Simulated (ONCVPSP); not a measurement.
**An ONCV potential for At, from input to tests**

Aim: build the potential from the settings below, then test how well it stands in for the atom: other configurations, scattering, ghost states and the plane-wave cutoff that it needs.

Program: ONCVPSP 4.0.1. Reference atom: PBEsol, scalar-relativistic, spherical and spin-unpolarised. All values are calculated.

## Step 1: The design

Typed settings, in words:

```
element                 : astatine (At, Z = 85)
type                    : optimised norm-conserving Vanderbilt (ONCV)
frozen core             : [Xe] 4f14
valence charge          : 17
reference configuration : 5d10 6s2 6p5
partial waves           : 6s: rc 1.70 bohr, ncon 5, nbas 8, qcut 3.4 1/bohr, 2 projectors, debl 3.2 Ha; 6p: rc 1.80 bohr, ncon 4, nbas 7, qcut 4.2 1/bohr, 2 projectors, debl 1.4 Ha; 5d: rc 1.40 bohr, ncon 3, nbas 8, qcut 11.9 1/bohr, 2 projectors, debl 3.8 Ha
local potential         : polynomial inside 1.35 bohr (lpopt 1, dvloc0 0 Ha)
core correction         : Teter function fitted to the true core (icmod 2), fcfact 0.25
```

## Step 2: Generating the potential

The input, At.dat:

```
# ATOM AND REFERENCE CONFIGURATION
# atsym  z   nc   nv     iexc    psfile
  At 85.00   12    3  -116133      upf
#
#   n    l    f
    1    0    2.00
    2    0    2.00
    2    1    6.00
    3    0    2.00
    3    1    6.00
    3    2   10.00
    4    0    2.00
    4    1    6.00
    4    2   10.00
    4    3   14.00
    5    0    2.00
    5    1    6.00
    5    2   10.00
    6    0    2.00
    6    1    5.00
#
# PSEUDOPOTENTIAL AND OPTIMIZATION
# lmax
    2
#
#   l,   rc,      ep,       ncon, nbas, qcut
    0    1.70    0.00    5    8    3.40
    1    1.80    0.00    4    7    4.20
    2    1.40    0.00    3    8   11.90
#
# LOCAL POTENTIAL
# lloc, lpopt,  rc(5),   dvloc0
    4    1    1.35    0.00
#
# VANDERBILT-KLEINMAN-BYLANDER PROJECTORs
# l, nproj, debl
    0    2    3.20
    1    2    1.40
    2    2    3.80
#
# MODEL CORE CHARGE
# icmod, fcfact, rcfact
    2    0.25    0.85
#
# LOG DERIVATIVE ANALYSIS
# epsh1, epsh2, depsh
   -3.00    5.00    0.02
#
# OUTPUT GRID
# rlmax, drl
    6.00    0.01
#
# TEST CONFIGURATIONS
# ncnf
    4
# nvcnf
#   n    l    f
    3
    5    2   10.00
    6    0    2.00
    6    1    4.00
#
    3
    5    2   10.00
    6    0    2.00
    6    1    3.00
#
    3
    5    2   10.00
    6    0    2.00
    6    1    2.00
#
    3
    5    2    9.00
    6    0    2.00
    6    1    6.00
#
```

The run is started by

```sh
$ oncvpsp.x < At.dat > At.out
```

Output in At.out (without the consistency checks and plot data):

```text
ONCVPSP  (Optimized Norm-Conservinng Vanderbilt PSeudopotential)
scalar-relativistic version 4.0.1

#   n    l    f        energy (Ha)
    1    0    2.00    -3.5247221E+03
    2    0    2.00    -6.3900074E+02
    2    1    6.00    -5.4334148E+02
    3    0    2.00    -1.5590120E+02
    3    1    6.00    -1.2877427E+02
    3    2   10.00    -1.0241225E+02
    4    0    2.00    -3.6704663E+01
    4    1    6.00    -2.7823662E+01
    4    2   10.00    -1.7951530E+01
    4    3   14.00    -7.1486725E+00
    5    0    2.00    -6.8545961E+00
    5    1    6.00    -4.2915301E+00
    5    2   10.00    -1.4552240E+00
    6    0    2.00    -7.1423408E-01
    6    1    5.00    -2.4596091E-01

Reference configufation results
  iterations    25
  all-electron total energy (Ha)   -2.28619915D+04

Begin loop to  construct optimized pseudo wave functions
and semi-local pseudopoentials for all angular momenta

   Wellstate for l =  0  n =  8
     eigenvalue =   2.4858
     asymptotic potential =   2.9858
     half-point radius =  3.4951

Calculating optimized projector #   1

 for l=   0

    Fraction of norm inside rc  0.369810
    Optimizing pswf for qcut=   3.40 a_B^-1,  ecut=   5.78 Ha
    Residual kinetic energy error=  1.38D-02 Ha

    Energy error per electron        Cutoff
         Ha          eV             Ha
         0.01000     0.27211        6.80
         0.00100     0.02721       47.20
         0.00010     0.00272       58.37
         0.00001     0.00027       65.58

Calculating optimized projector #   2

 for l=   0

    Fraction of norm inside rc  0.092553
    Optimizing pswf for qcut=   3.40 a_B^-1,  ecut=   5.78 Ha
    Residual kinetic energy error=  1.19D-01 Ha

    Energy error per electron        Cutoff
         Ha          eV             Ha
         0.01000     0.27211       36.71
         0.00100     0.02721       71.41
         0.00010     0.00272       81.54
         0.00001     0.00027       89.33

   Wellstate for l =  1  n =  7
     eigenvalue =   1.1540
     asymptotic potential =   1.6540
     half-point radius =  3.5260

Calculating optimized projector #   1

 for l=   1

    Fraction of norm inside rc  0.180044
    Optimizing pswf for qcut=   4.20 a_B^-1,  ecut=   8.82 Ha
    Residual kinetic energy error=  1.77D-03 Ha

    Energy error per electron        Cutoff
         Ha          eV             Ha
         0.01000     0.27211        3.86
         0.00100     0.02721       22.98
         0.00010     0.00272       44.62
         0.00001     0.00027       63.17

Calculating optimized projector #   2

 for l=   1

    Fraction of norm inside rc  0.170251
    Optimizing pswf for qcut=   4.20 a_B^-1,  ecut=   8.82 Ha
    Residual kinetic energy error=  1.70D-02 Ha

    Energy error per electron        Cutoff
         Ha          eV             Ha
         0.01000     0.27211       10.05
         0.00100     0.02721       28.48
         0.00010     0.00272       60.73
         0.00001     0.00027       78.50

   Wellstate for l =  2  n =  7
     eigenvalue =   2.3448
     asymptotic potential =   2.8448
     half-point radius =  3.2346

Calculating optimized projector #   1

 for l=   2

    Fraction of norm inside rc  0.781990
    Optimizing pswf for qcut=  11.90 a_B^-1,  ecut=  70.85 Ha
    Residual kinetic energy error=  2.58D-08 Ha

    Energy error per electron        Cutoff
         Ha          eV             Ha
         0.01000     0.27211       24.38
         0.00100     0.02721       29.79
         0.00010     0.00272       34.69
         0.00001     0.00027       51.42

Calculating optimized projector #   2

 for l=   2

    Fraction of norm inside rc  0.064544
    Optimizing pswf for qcut=  11.90 a_B^-1,  ecut=  70.85 Ha
    Residual kinetic energy error=  2.00D-08 Ha

    Energy error per electron        Cutoff
         Ha          eV             Ha
         0.01000     0.27211       22.53
         0.00100     0.02721       28.58
         0.00010     0.00272       33.87
         0.00001     0.00027       51.54

Construct Vanderbilt / Kleinmman-Bylander projectors

B matrix Hermiticity error, ll=   0
   1   2   -3.6128E-04

  Orthonormal projector coefficients  2.2799E+01  3.7753E+00

B matrix Hermiticity error, ll=   1
   1   2    1.1853E-04

  Orthonormal projector coefficients -1.2546E+01  3.6759E+00

B matrix Hermiticity error, ll=   2
   1   2   -7.0488E-04

  Orthonormal projector coefficients  1.4707E+00 -1.3811E+00

Model core correction analysis
  based on d2Exc/dn_idn_j

d2excae - all-electron derivatives

   -2.136591D-02   -8.619075D-03   -3.655053D-03
   -8.618833D-03   -2.137056D-02   -1.592518D-02
   -3.655001D-03   -1.592510D-02   -1.858094D-02

d2excps - pseudofunction derivatives with no core correction

   -3.388346D-02   -1.118863D-02   -4.629486D-03
   -1.118847D-02   -2.207551D-02   -1.633477D-02
   -4.629498D-03   -1.633475D-02   -1.865978D-02

rms 2nd derivative error    4.379658E-03

amplitude prefactor, scale prefactor
    3.3315    1.4289

d2excps - pseudofunction derivatives with core correction

   -2.387102D-02   -9.809668D-03   -4.215181D-03
   -9.809420D-03   -2.167807D-02   -1.627971D-02
   -4.215147D-03   -1.627966D-02   -1.869543D-02

rms 2nd derivative error    1.059202E-03

Pseudoatom total energy  -96.180365

Diagnostic tests using Vanderbilt-Kleinman-Bylander pseudopotentials
  1 or more projectors used as specified by nproj input data

   l    rcore       rmatch      e in        delta e   norm test  slope test

   0   1.7002256   1.7518481  -0.7142341  -0.0000051   1.0000191   1.0000979
   0   1.7002256   1.7518481   2.4857659   0.0000038   1.0002445   1.0002445

   1   1.8050380   1.8598429  -0.2459609   0.0000032   1.0000650   1.0000535
run_diag: lschvkbbe ERROR   2   2   1  60  1.15403909E+00  9.88635179E-01
   1   1.8050380   1.8598429   1.1540391  -0.1654039   0.0990490   0.1257749

   2   1.4040131   1.4466420  -1.4552240   0.0001054   1.0001313   1.0002266
   2   1.4040131   1.4466420   2.3447759   0.0002972   1.0006630   1.0006630

 Testing for bound ghosts
   n   l    E NL Schr. Eq   E Basis Diag.   E Cutoff

   1   0       -0.714239       -0.712284     90.14

       1                       -4.594245     67.40  WARNING - GHOST(-)
   2   1       -0.245958       -0.231924     67.40

   3   2       -1.455119       -1.454992    175.17

 Testing for highly-localized positive-energy ghosts
       l    <radius>/rc     E Basis Diag.   E Cutoff

       0        0.302774        0.649818     90.14  WARNING - GHOST(+)

Test configuration 0

   n   l     f        eae           eps        diff
   1   0  2.0000-3524.72213535
   2   0  2.0000 -639.00074439
   2   1  6.0000 -543.34148394
   3   0  2.0000 -155.90119761
   3   1  6.0000 -128.77426620
   3   2 10.0000 -102.41224829
   4   0  2.0000  -36.70466288
   4   1  6.0000  -27.82366219
   4   2 10.0000  -17.95153008
   4   3 14.0000   -7.14867247
   5   0  2.0000   -6.85459609
   5   1  6.0000   -4.29153009
   5   2 10.0000   -1.45522405   -1.45511860    1.05D-04
   6   0  2.0000   -0.71423408   -0.71423922   -5.14D-06
   6   1  5.0000   -0.24596091   -0.24595772    3.19D-06

    Total energies and differences
      AE_ref= -2.28619915D+04  AE_tst= -2.28619915D+04  dif=  0.00D+00
      PS_ref= -9.61803651D+01  PS_tst= -9.61803651D+01  dif= -5.68D-14
      PSP excitation error=  5.68D-14

Test configuration 1

   n   l     f        eae           eps        diff
   1   0  2.0000-3525.05645504
   2   0  2.0000 -639.33403153
   2   1  6.0000 -543.67485545
   3   0  2.0000 -156.23406634
   3   1  6.0000 -129.10714042
   3   2 10.0000 -102.74510559
   4   0  2.0000  -37.03721858
   4   1  6.0000  -28.15617840
   4   2 10.0000  -18.28399340
   4   3 14.0000   -7.48107845
   5   0  2.0000   -7.18604563
   5   1  6.0000   -4.62269898
   5   2 10.0000   -1.78494002   -1.78376352    1.18D-03
   6   0  2.0000   -1.02701380   -1.02694221    7.16D-05
   6   1  4.0000   -0.53331150   -0.53331894   -7.44D-06

    Total energies and differences
      AE_ref= -2.28619915D+04  AE_tst= -2.28616049D+04  dif=  3.87D-01
      PS_ref= -9.61803651D+01  PS_tst= -9.57935786D+01  dif=  3.87D-01
      PSP excitation error= -1.92D-04

Test configuration 2

   n   l     f        eae           eps        diff
   1   0  2.0000-3525.43579402
   2   0  2.0000 -639.71147259
   2   1  6.0000 -544.05244467
   3   0  2.0000 -156.61069991
   3   1  6.0000 -129.48378170
   3   2 10.0000 -103.12172521
   4   0  2.0000  -37.41321518
   4   1  6.0000  -28.53209197
   4   2 10.0000  -18.65980205
   4   3 14.0000   -7.85677438
   5   0  2.0000   -7.55980907
   5   1  6.0000   -4.99584070
   5   2 10.0000   -2.15533351   -2.15227926    3.05D-03
   6   0  2.0000   -1.37216931   -1.37195312    2.16D-04
   6   1  3.0000   -0.85022248   -0.85021217    1.03D-05

    Total energies and differences
      AE_ref= -2.28619915D+04  AE_tst= -2.28609156D+04  dif=  1.08D+00
      PS_ref= -9.61803651D+01  PS_tst= -9.51039388D+01  dif=  1.08D+00
      PSP excitation error= -5.42D-04

Test configuration 3

   n   l     f        eae           eps        diff
   1   0  2.0000-3525.85280069
   2   0  2.0000 -640.12562685
   2   1  6.0000 -544.46681696
   3   0  2.0000 -157.02360211
   3   1  6.0000 -129.89669355
   3   2 10.0000 -103.53461309
   4   0  2.0000  -37.82510325
   4   1  6.0000  -28.94384619
   4   2 10.0000  -19.07139203
   4   3 14.0000   -8.26818877
   5   0  2.0000   -7.96817017
   5   1  6.0000   -5.40317430
   5   2 10.0000   -2.55847250   -2.55257197    5.90D-03
   6   0  2.0000   -1.74204261   -1.74155512    4.87D-04
   6   1  2.0000   -1.18981852   -1.18969868    1.20D-04

    Total energies and differences
      AE_ref= -2.28619915D+04  AE_tst= -2.28598978D+04  dif=  2.09D+00
      PS_ref= -9.61803651D+01  PS_tst= -9.40856426D+01  dif=  2.09D+00
      PSP excitation error= -1.01D-03

Test configuration 4

   n   l     f        eae           eps        diff
   1   0  2.0000-3524.96851206
   2   0  2.0000 -639.25689399
   2   1  6.0000 -543.59738155
   3   0  2.0000 -156.15105786
   3   1  6.0000 -129.02397886
   3   2 10.0000 -102.66357377
   4   0  2.0000  -36.94813594
   4   1  6.0000  -28.06641768
   4   2 10.0000  -18.19394009
   4   3 14.0000   -7.39001564
   5   0  2.0000   -7.07268151
   5   1  6.0000   -4.49466105
   5   2  9.0000   -1.62423033   -1.64373470   -1.95D-02
   6   0  2.0000   -0.78352789   -0.78554908   -2.02D-03
   6   1  6.0000   -0.28158230   -0.28080069    7.82D-04

    Total energies and differences
      AE_ref= -2.28619915D+04  AE_tst= -2.28607161D+04  dif=  1.28D+00
      PS_ref= -9.61803651D+01  PS_tst= -9.48947358D+01  dif=  1.29D+00
      PSP excitation error= -1.02D-02
```

It took 4.7 s on 1 thread of Intel Xeon Platinum 8488C, shared host.

All-electron and pseudo partial waves u(r) = r·R(r), from the program's wave files:

| r (bohr) | 6p AE | 6p PS |
| --- | --- | --- |
| 0.090 | -0.0991 | 0.0022 |
| 0.180 | -0.0290 | 0.0083 |
| 0.270 | 0.1975 | 0.0173 |
| 0.360 | 0.1680 | 0.0286 |
| 0.450 | -0.0115 | 0.0422 |
| 0.540 | -0.1920 | 0.0596 |
| 0.630 | -0.3038 | 0.0825 |
| 0.720 | -0.3346 | 0.1123 |
| 0.810 | -0.2980 | 0.1488 |
| 0.900 | -0.2157 | 0.1901 |
| 0.990 | -0.1074 | 0.2337 |
| 1.080 | 0.0112 | 0.2775 |
| 1.170 | 0.1293 | 0.3207 |
| 1.260 | 0.2401 | 0.3645 |
| 1.350 | 0.3396 | 0.4105 |
| 1.440 | 0.4260 | 0.4597 |
| 1.530 | 0.4989 | 0.5111 |
| 1.620 | 0.5586 | 0.5613 |
| 1.710 | 0.6061 | 0.6063 |
| 1.800 | 0.6424 | 0.6424 |
| 1.890 | 0.6687 | 0.6687 |
| 1.980 | 0.6863 | 0.6863 |
| 2.070 | 0.6964 | 0.6963 |
| 2.160 | 0.7000 | 0.6999 |
| 2.250 | 0.6981 | 0.6980 |
| 2.340 | 0.6917 | 0.6916 |

Densities times 4π (e/bohr³); a dash where the program caps the true core:

| r (bohr) | pseudo valence | true core | model core |
| --- | --- | --- | --- |
| 0.090 | 0.0693 | – | 43.13 |
| 0.270 | 1.475 | – | 38.64 |
| 0.450 | 7.012 | – | 30.95 |
| 0.630 | 13.62 | 76.52 | 22.04 |
| 0.810 | 15.44 | 27.93 | 13.84 |
| 0.990 | 12.25 | 11.04 | 7.569 |
| 1.170 | 7.915 | 4.01 | 3.528 |
| 1.350 | 4.8 | 1.359 | 1.355 |
| 1.530 | 3.025 | 0.4427 | 0.4036 |
| 1.710 | 2.045 | 0.1409 | 0.08138 |
| 1.890 | 1.45 | 0.04449 | 0.007361 |
| 2.070 | 1.053 | 0.01398 | 3.049e-05 |
| 2.250 | 0.7721 | 0.004392 | 0.0009083 |

## Step 3: The configuration tests of the same run

Excitation and ionisation energies from 5d10 6s2 6p5, with the error of the potential.

| valence configuration | charge | ΔE all-electron (eV) | error AE − PS (meV) |
| --- | --- | --- | --- |
| 5d10 6s2 6p4 | +1 | 10.520 | -5.2 |
| 5d10 6s2 6p3 | +2 | 29.276 | -15 |
| 5d10 6s2 6p2 | +3 | 56.973 | -27 |
| 5d9 6s2 6p6 | 0 | 34.706 | -278 |

## Step 4: Does it scatter like the atom?

Taken from the files of the generation run. The phase is arctan(r·R′/R) of the radial function R, unwrapped, with energies in Ha. A pole is an energy at which the radial function vanishes at the test radius. The pseudo phase is shifted by a multiple of π to meet the all-electron one at the reference energy. Levels narrower than the energy grid can be missing from the poles. The last column is the largest difference on the grid between −0.5 and +0.5 Ha.

```tsv
channel	radius (bohr)	reference (Ha)	poles AE	poles PS	window around the reference with phases within 0.05 rad (Ha)	largest difference near zero (rad)
s	1.72	-0.71	2.68	0.63, 2.68	below 0.6	0.008
p	1.83	-0.25	3.63	3.54	below 4.8	0.000
d	1.42	-1.46	0.09	0.09	the whole range	0.000
```

Phases (rad) along the scan:

| E (Ha) | s AE | s PS | p AE | p PS |
| --- | --- | --- | --- | --- |
| -2.98 | 1.088 | 1.073 | 1.283 | 1.276 |
| -2.54 | 0.972 | 0.957 | 1.230 | 1.226 |
| -2.10 | 0.775 | 0.760 | 1.163 | 1.160 |
| -1.66 | 0.411 | 0.398 | 1.064 | 1.062 |
| -1.22 | -0.183 | -0.188 | 0.902 | 0.901 |
| -0.78 | -0.739 | -0.739 | 0.598 | 0.598 |
| -0.34 | -1.061 | -1.062 | 0.029 | 0.029 |
| 0.10 | -1.238 | -1.243 | -0.625 | -0.625 |
| 0.54 | -1.345 | -1.370 | -1.016 | -1.016 |
| 0.98 | -1.417 | -4.552 | -1.218 | -1.218 |
| 1.42 | -1.470 | -4.610 | -1.335 | -1.335 |
| 1.86 | -1.511 | -4.652 | -1.411 | -1.411 |
| 2.30 | -1.545 | -4.686 | -1.465 | -1.465 |
| 2.74 | -1.575 | -4.716 | -1.506 | -1.508 |
| 3.18 | -1.602 | -4.743 | -1.540 | -1.544 |
| 3.62 | -1.629 | -4.769 | -1.570 | -1.577 |
| 4.06 | -1.656 | -4.795 | -1.598 | -1.611 |
| 4.50 | -1.686 | -4.822 | -1.625 | -1.651 |
| 4.94 | -1.721 | -4.853 | -1.653 | -1.712 |

## Step 5: Convergence and ghost test

From the same output: the cutoffs (Ha) at which the residual kinetic energy of the hardest occupied pseudo-wave falls to 1 and 0.1 mHa per electron are 47 Ha and 58 Ha.

The program's own ghost test: GHOST(-) flagged for p at -125.0 eV; GHOST(+) flagged for s at 17.7 eV.

Cutoff (Ha) at which the first wave of each channel reaches a given error (Ha per electron):

| error | s | p | d |
| --- | --- | --- | --- |
| 1.0e-02 | 6.8 | 3.9 | 24.4 |
| 3.2e-03 | 24.7 | 6.0 | 27.2 |
| 1.0e-03 | 47.2 | 23.0 | 29.8 |
| 3.2e-04 | 53.9 | 40.0 | 32.3 |
| 1.0e-04 | 58.4 | 44.6 | 34.7 |
| 3.2e-05 | 62.3 | 49.0 | 42.9 |
| 1.0e-05 | 65.6 | 63.2 | 51.4 |

## Step 6: Summary of results

| quantity | value |
| --- | --- |
| cutoffs for 1 and 0.1 mHa per electron, occupied waves | 47 Ha and 58 Ha |
| bound ghosts | p at -125.02 eV |
| GHOST(+) flags | s at 18 eV |
| largest test error (AE − PS) | -278 meV, for 5d9 6s2 6p6 |
| largest phase difference near zero energy, channels read | 0.008 rad |
| rms error of d²Exc/dn², without and with the model core | 4.38 and 1.06 mHa |

What this shows: It has a bound ghost (p), a state that the atom doesn't have, and that rules the file out. The worst unpolarised test, 5d9 6s2 6p6, is off by 278 meV on 34.7 eV; by total energies transferability rates as poor. It counts as hard, with 47 Ha needed at the looser tolerance. At the looser tolerance the 6s wave is the slowest; 5d needs 30 Ha. Near zero energy the phases of the channels with partial waves agree within 0.008 rad. The pseudo curves have a pole with no partner nearby in the atom's: s at 0.63 Ha. At positive energy that is a spurious or a displaced resonance. The program also flags highly localised states, GHOST(+) (s).
